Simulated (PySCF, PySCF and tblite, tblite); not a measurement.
# 2-ethoxypyrazine (C₆H₈N₂O): a path driven as rotation about a bond, and NMR exchange

Aim: the barrier and rate of rotation about a bond in 2-ethoxypyrazine (C₆H₈N₂O) (`CCOc1cnccn1`), and what it does to NMR lines.

Programs: PySCF 2.14.0 with density-fitted response routines of our own, and tblite 0.8.0. All values are computed, except where a source is named. Atoms count from 0 throughout.

## 1. The starting structure

17 atoms, charge 0, multiplicity 1; geometry from: force field or distance geometry start.

Bonds of the start (Å): C0–C1 1.51, C0–H10 1.09, C0–H11 1.10, C0–H9 1.10, C1–H12 1.11, C1–H13 1.09, C1–O2 1.43, C3–C4 1.38, C3–N8 1.37, C4–H14 1.10, C4–N5 1.35, C6–C7 1.39, C6–H15 1.08, C7–H16 1.08, C7–N8 1.35, N5–C6 1.35, O2–C3 1.37.

## 2. GFN2-xTB relaxation, start minimum

Job settings and geometry (Å):

```
{"job": {"xc": "GFN2-xTB", "basis": "xTB", "kind": "relax"}, "charge": 0, "multiplicity": 1}
C     -2.461800    -0.695700    -0.133400
C     -1.832300     0.279400     0.837200
O     -0.894600     1.133700     0.183600
C      0.375100     0.646300     0.054200
C      1.319300     1.446600    -0.547800
N      2.605100     1.067000    -0.737900
C      2.910500    -0.161500    -0.271800
C      1.974200    -0.969600     0.351800
N      0.686600    -0.596700     0.528300
H     -2.935100    -0.149300    -0.959000
H     -1.733200    -1.372700    -0.569800
H     -3.242600    -1.294700     0.366400
H     -1.387900    -0.239200     1.716900
H     -2.606900     0.921200     1.254600
H      1.056200     2.441800    -0.922800
H      3.932900    -0.487300    -0.389900
H      2.227500    -1.957300     0.719200
```

The run is started by

```console
OMP_NUM_THREADS=1 python ens_run.py task.json out
```

This one command runs the whole study; its stages follow in the order run.

Output:

```text
step      E/eV     max force
  0    -729.84359    2.297
  1    -729.96885    1.022
  2    -730.00385    0.449
  3    -730.01825    0.254
  4    -730.02330    0.203
  5    -730.02795    0.160
  6    -730.03109    0.128
  7    -730.03273    0.085
  8    -730.03339    0.060
  9    -730.03384    0.055
 10    -730.03423    0.044
 11    -730.03451    0.035
 12    -730.03469    0.028
 13    -730.03484    0.032
 14    -730.03498    0.030
 15    -730.03510    0.025
 16    -730.03520    0.023
 17    -730.03531    0.029
 18    -730.03542    0.032
 19    -730.03554    0.028
 20    -730.03566    0.026
 21    -730.03578    0.028
 22    -730.03592    0.035
 23    -730.03607    0.037
 24    -730.03618    0.030
 25    -730.03627    0.027
 26    -730.03635    0.030
 27    -730.03644    0.029
 28    -730.03652    0.021
 29    -730.03657    0.014
 30    -730.03661    0.014
 31    -730.03665    0.018
 32    -730.03670    0.020
 33    -730.03674    0.018
 34    -730.03679    0.019
 35    -730.03687    0.028
 36    -730.03700    0.036
 37    -730.03723    0.044
 38    -730.03753    0.046
 39    -730.03783    0.035
 40    -730.03803    0.033
 41    -730.03815    0.030
 42    -730.03827    0.031
 43    -730.03838    0.031
 44    -730.03848    0.027
 45    -730.03856    0.021
 46    -730.03862    0.018
 47    -730.03867    0.017
 48    -730.03872    0.020
 49    -730.03876    0.017
 50    -730.03880    0.016
 51    -730.03884    0.015
 52    -730.03888    0.017
 53    -730.03892    0.017
 54    -730.03896    0.019
 55    -730.03900    0.022
 56    -730.03905    0.023
 57    -730.03911    0.024
 58    -730.03919    0.026
 59    -730.03927    0.018
 60    -730.03932    0.015
 61    -730.03935    0.013
 62    -730.03937    0.013
 63    -730.03938    0.007
 64    -730.03938    0.004
 65    -730.03939    0.003
 66    -730.03939    0.004
 67    -730.03939    0.003
```

Hardware: 1 thread of Arm Neoverse V2, shared host.

Gain 0.196 eV; displacement 0.10 Å root mean square.

## 3. Relaxed scan, rotation

Job settings and geometry (Å):

```
{"job": {"xc": "GFN2-xTB", "basis": "xTB", "coordinate": [["t", [4, 3, 2, 1], 0.5], ["t", [8, 3, 2, 1], 0.5]], "kind": "drive"}, "charge": 0, "multiplicity": 1}
C     -2.384145    -0.730915    -0.125857
C     -1.846987     0.303370     0.853743
O     -0.876688     1.156014     0.251852
C      0.351717     0.662888     0.082867
C      1.325823     1.475828    -0.529171
N      2.552665     1.048521    -0.712696
C      2.848839    -0.181480    -0.295746
C      1.897608    -0.979278     0.309203
N      0.650110    -0.561703     0.496135
H     -2.780556    -0.239066    -1.010891
H     -1.588212    -1.408648    -0.422861
H     -3.176698    -1.303125     0.347383
H     -1.401873    -0.193535     1.721548
H     -2.640532     0.980019     1.178943
H      1.084704     2.474035    -0.863335
H      3.863910    -0.511084    -0.459442
H      2.113318    -1.979810     0.658140
```

Output:

```text
point  coordinate     E/eV
  0    103.200     -730.01443
  1    117.900     -729.94671
  2    132.600     -729.84278
  3    147.700     -729.72735
  4    163.100     -729.66401
  5    178.500     -729.63172
  6    193.800     -729.63102
  7    209.000     -729.66640
  8    223.900     -729.70243
  9    239.000     -729.76816
 10    253.900     -729.81128
 11    268.600     -729.82016
```

The highest point is number 6, 8.8 kcal/mol above the first.

## 4. Nudged elastic band, leg 1

The job, as its differences from that of step 3:

```diff
@@ -1,2 +1,2 @@
-{"job": {"xc": "GFN2-xTB", "basis": "xTB", "coordinate": [["t", [4, 3, 2, 1], 0.5], ["t", [8, 3, 2, 1], 0.5]], "kind": "drive"}, "charge": 0, "multiplicity": 1}
+{"job": {"xc": "GFN2-xTB", "basis": "xTB", "kind": "neb"}, "charge": 0, "multiplicity": 1}
 C     -2.384145    -0.730915    -0.125857
```

Output:

```text
image   E - E0 / eV
  0       0.0000
  1       0.1237
  2       0.3368
  3       0.4097
  4       0.3596
  5       0.2805
  6       0.2178
```

Hardware: 1 thread of Arm Neoverse V2, shared host.

The highest point is number 3, 9.4 kcal/mol above the first.

## 5. Saddle search, leg 1

Job settings and geometry (Å):

```
{"job": {"xc": "GFN2-xTB", "basis": "xTB", "kind": "saddle"}, "charge": 0, "multiplicity": 1}
C     -2.334932    -0.816085     0.371003
C     -1.886718     0.633908     0.251541
O     -0.946492     0.838970    -0.797773
C      0.328828     0.456742    -0.520592
C      1.233398     1.360028     0.050109
N      2.491199     1.029192     0.271149
C      2.867298    -0.196127    -0.071658
C      1.971269    -1.096300    -0.627448
N      0.705262    -0.771969    -0.842910
H     -2.831087    -1.132012    -0.542332
H     -1.478896    -1.465538     0.538994
H     -3.024570    -0.909891     1.205702
H     -1.456066     0.976210     1.203340
H     -2.729690     1.278526    -0.007975
H      0.930173     2.362572     0.319732
H      3.902993    -0.447254     0.105814
H      2.258033    -2.100974    -0.906697
```

Output:

```text
step      E/eV     max force
  0    -729.62970   0.0297
  1    -729.63056   0.0653
  2    -729.63004   0.0163
  3    -729.63063   0.0304
  4    -729.63177   0.0511
  5    -729.63259   0.0511
  6    -729.63312   0.0298
  7    -729.63321   0.0110
  8    -729.63323   0.0092
  9    -729.63324   0.0028
lowest wavenumbers (cm-1): -71.1 62.6 107.9 185.8 232.4 344.7
```

Point group C1; 1 imaginary mode, 71i cm⁻¹, carried by C0, N8, O2, C4. Steps downhill from it reached both ends.

## 6. Shieldings, start: PBE0/pcSseg-1

Job settings and geometry (Å):

```
{"job": {"kind": "nmr", "xc": "PBE0", "basis": "pcSseg-1", "pop": false}, "charge": 0, "multiplicity": 1}
C     -2.384145    -0.730915    -0.125857
C     -1.846987     0.303370     0.853743
O     -0.876688     1.156014     0.251852
C      0.351717     0.662888     0.082867
C      1.325823     1.475828    -0.529171
N      2.552665     1.048521    -0.712696
C      2.848839    -0.181480    -0.295746
C      1.897608    -0.979278     0.309203
N      0.650110    -0.561703     0.496135
H     -2.780556    -0.239066    -1.010891
H     -1.588212    -1.408648    -0.422861
H     -3.176698    -1.303125     0.347383
H     -1.401873    -0.193535     1.721548
H     -2.640532     0.980019     1.178943
H      1.084704     2.474035    -0.863335
H      3.863910    -0.511084    -0.459442
H      2.113318    -1.979810     0.658140
```

Output:

```text
coarse grid: 14688 points
cycle   1  E = -417.5131863724  dE =  1.627e+00  |g| = 5.666e-01  |ddm| = 3.824e+00
cycle   2  E = -417.4672271514  dE =  4.596e-02  |g| = 7.722e-01  |ddm| = 9.232e-01
cycle   3  E = -417.5759678552  dE = -1.087e-01  |g| = 1.002e-01  |ddm| = 5.287e-01
cycle   4  E = -417.5775118902  dE = -1.544e-03  |g| = 4.914e-02  |ddm| = 9.808e-02
cycle   5  E = -417.5779769420  dE = -4.651e-04  |g| = 1.480e-02  |ddm| = 4.319e-02
cycle   6  E = -417.5780193356  dE = -4.239e-05  |g| = 5.426e-03  |ddm| = 1.606e-02
cycle   7  E = -417.5780263562  dE = -7.021e-06  |g| = 1.292e-03  |ddm| = 5.404e-03
final grid: 143416 points
cycle   8  E = -417.6386500602  dE = -3.382e-05  |g| = 1.234e-02  |ddm| = 3.130e-02
cycle   9  E = -417.6386079794  dE =  4.208e-05  |g| = 1.957e-02  |ddm| = 2.093e-02
cycle  10  E = -417.6386790095  dE = -7.103e-05  |g| = 2.010e-03  |ddm| = 1.365e-02
cycle  11  E = -417.6386799476  dE = -9.381e-07  |g| = 4.236e-04  |ddm| = 2.032e-03
cycle  12  E = -417.6386799837  dE = -3.614e-08  |g| = 1.964e-04  |ddm| = 5.074e-04
cycle  13  E = -417.6386799935  dE = -9.716e-09  |g| = 4.358e-05  |ddm| = 1.864e-04
cycle  14  E = -417.6386799939  dE = -4.281e-10  |g| = 1.497e-05  |ddm| = 4.954e-05
converged SCF energy = -417.6386799939

GIAO shielding tensors (ppm)
atom      isotropic    diamagn.    paramagn.     s11        s22        s33       span
  0 C      171.644     249.368     -77.723    151.938    176.248    186.747     34.810
  1 C      122.181     245.196    -123.015     84.381    116.990    165.173     80.791
  2 O      185.761     400.310    -214.549    100.230    195.028    262.024    161.794
  3 C       20.359     256.051    -235.692    -67.802     18.531    110.348    178.150
  4 C       46.061     251.462    -205.401    -43.474     42.482    139.175    182.650
  5 N     -121.934     329.092    -451.026   -471.359   -201.324    306.880    778.239
  6 C       45.134     254.696    -209.562    -62.884     47.688    150.598    213.482
  7 C       39.867     251.630    -211.763    -63.630     38.421    144.810    208.440
  8 N      -49.163     335.504    -384.667   -312.912   -119.642    285.064    597.976
  9 H       30.579      30.071       0.508     26.543     28.526     36.667     10.124
 10 H       29.456      31.956      -2.500     23.563     31.003     33.802     10.240
 11 H       30.804      28.275       2.528     27.059     27.406     37.946     10.888
 12 H       26.444      30.902      -4.459     23.470     25.477     30.384      6.914
 13 H       27.422      28.974      -1.553     22.128     27.509     32.628     10.500
 14 H       23.206      30.446      -7.241     18.987     22.673     27.957      8.970
 15 H       23.291      28.914      -5.624     20.425     23.079     26.368      5.942
 16 H       23.390      30.932      -7.542     19.567     23.619     26.983      7.416
```

It took 24 s on 1 thread of Arm Neoverse V2, shared host; peak memory 0.86 GiB.

In short: HOMO -7.09 eV, LUMO -1.26 eV; dipole 1.90 D.

[end of part 1 of 2]
